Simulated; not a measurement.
# GaH3 (SMILES [GaH3]): revPBE/STO-3G

What is the electronic atomisation energy of GaH3 at revPBE/STO-3G? 

The results are computed with an electronic-structure code.

## Step 1: The molecule

The species is GaH3 (4 atoms), meant as a singlet with charge 0. As SMILES, `[GaH3]`. Geometry: relaxed at PBE0-D4/def2-TZVP.

Bond lengths: Ga1–H2 1.568 Å, Ga1–H3 1.568 Å, Ga1–H4 1.568 Å. Angles: H2–Ga1–H3 120.0°, H2–Ga1–H4 120.0°, H3–Ga1–H4 120.0°.

## Step 2: The energy at revPBE/STO-3G

Input file input.yaml:

```yaml
crystal:
  periodic: [false, false, false]
  atoms:
    - {symbol: Ga, position_ang: [0.013400, -0.014900, -0.004600]}
    - {symbol: H, position_ang: [1.252400, 0.343800, 0.887700]}
    - {symbol: H, position_ang: [-0.552100, -1.477800, -0.009700]}
    - {symbol: H, position_ang: [-0.658400, 1.088700, -0.893700]}
basis:
  gaussian:
    orbitals: STO-3G
total_charge: 0
hamiltonian:
  xc: {name: revPBE}
accuracy: high
```

Launch:

```sh
$ dft run input.yaml --threads 1 --pin off --max-ram 2610MiB --events-out events.jsonl --progress --plain --runs-dir runs
```

The log of the run:

```text
Warning: RAYON_NUM_THREADS=1 ignored (pool sized by the plan → 1); use --threads N
Functional definition: revPBE
  name "revPBE"
  parameter kappa = 1.245
  parameter beta = 0.06672455060314922
  exchange = pbe_x(kappa = kappa, mu = beta*pi^2/3)
  correlation = pbe_c(beta = beta)
262 factors; integrals over basis functions are off by at most 1.1e-8 eV
mean field evaluation 1: about -51207.3234 eV, gradient 2.6e2 eV
mean field evaluation 2: about -51755.9533 eV, gradient 7.0e1 eV
mean field evaluation 4: about -51188.8344 eV, gradient 2.2e2 eV
mean field evaluation 8: about -51799.0036 eV, gradient 3.1e1 eV
mean field evaluation 16: about -51805.3852 eV, gradient 3.7e0 eV
mean field evaluation 32: about -51805.7374 eV, gradient 4.6e-7 eV
mean field evaluation 64: about -51805.7357 eV, gradient 5.4e-1 eV
mean field evaluation 96: about -51805.6646 eV, gradient 3.1e0 eV
mean field evaluation 128: about -51805.7371 eV, gradient 7.7e-2 eV
mean field evaluation 160: about -51805.7374 eV, gradient 7.7e-3 eV
mean field evaluation 192: about -51805.7247 eV, gradient 5.5e-1 eV
mean field -51805.73738696 eV, -1903.8257337807 hartree, gradient 3.8e-8 eV, S^2 0.000000; 12 other end points of the search recorded, 0 dependent functions left out
reference -51805.73738914 eV, -1903.8257338607 hartree; 17, 17 occupied and 4, 4 virtual orbitals, 262 factors
Total energy: -51805.73738914 eV, -1903.8257338607 hartree
```

Wall time 7.5 s (1 thread of Arm Neoverse V1, shared host).

## Step 3: The Ga atom at the same level

Input file input.yaml:

```yaml
crystal:
  periodic: [false, false, false]
  atoms:
    - {symbol: Ga, position_ang: [0.000000, 0.000000, 0.000000]}
basis:
  gaussian: {orbitals: STO-3G}
magnetization: {spin_polarized: true, initial_magnetization: 1}
hamiltonian: {xc: {name: revPBE}}
accuracy: high
```

Run the same way, it converges to -1901.95518 Eh (log not shown).

## Step 4: The H atom

Input file job.yaml:

```yaml
crystal:
  periodic: [false, false, false]
  atoms:
    - {symbol: H, position_ang: [0.000000, 0.000000, 0.000000]}
basis:
  gaussian:
    orbitals: STO-3G
magnetization:
  spin_polarized: true
  initial_magnetization: 1
accuracy: high
hamiltonian:
  xc: {name: revPBE}
```

Launch:

```sh
$ dft run job.yaml --threads 1 --pin off --max-ram 2610MiB --events-out events.jsonl --progress --plain --runs-dir runs
```

The log of the run:

```text
Warning: RAYON_NUM_THREADS=1 ignored (pool sized by the plan → 1); use --threads N
Functional definition: revPBE
  name "revPBE"
  parameter kappa = 1.245
  parameter beta = 0.06672455060314922
  exchange = pbe_x(kappa = kappa, mu = beta*pi^2/3)
  correlation = pbe_c(beta = beta)
1 factors; integrals over basis functions are off by at most 4.6e-10 eV
mean field evaluation 1: about -12.7921 eV, gradient 0.0e0 eV
mean field evaluation 2: about -12.7921 eV, gradient 0.0e0 eV
mean field -12.79208501 eV, -0.4701004535 hartree, gradient 0.0e0 eV, S^2 0.750000; 0 other end points of the search recorded, 0 dependent functions left out
reference -12.79208638 eV, -0.4701005037 hartree; 1, 0 occupied and 0, 1 virtual orbitals, 1 factors
Total energy: -12.79208638 eV, -0.4701005037 hartree
```

Wall time 0.08 s (1 thread of Arm Neoverse V1, shared host).

## Step 5: Outcome

At revPBE/STO-3G:

| quantity | value |
| --- | --- |
| molecule: total energy | -1903.82573 Eh |
| Ga atom: total energy | -1901.95518 Eh |
| Ga atom: ⟨S²⟩ | 1.598 |
| H atom: total energy | -0.47010 Eh |
| H atom: ⟨S²⟩ | 0.750 |
| electronic atomisation energy | 12.524 eV |

**Reading.** Taking the molecule apart into free atoms costs 12.52 eV (1208 kJ/mol), before zero-point energy and without spin-orbit coupling. In a minimal basis such a difference can be off by several eV, whatever the method. ⟨S²⟩ (Ga atom) is 1.60 where a pure doublet has 0.75: the reference is spin-contaminated.
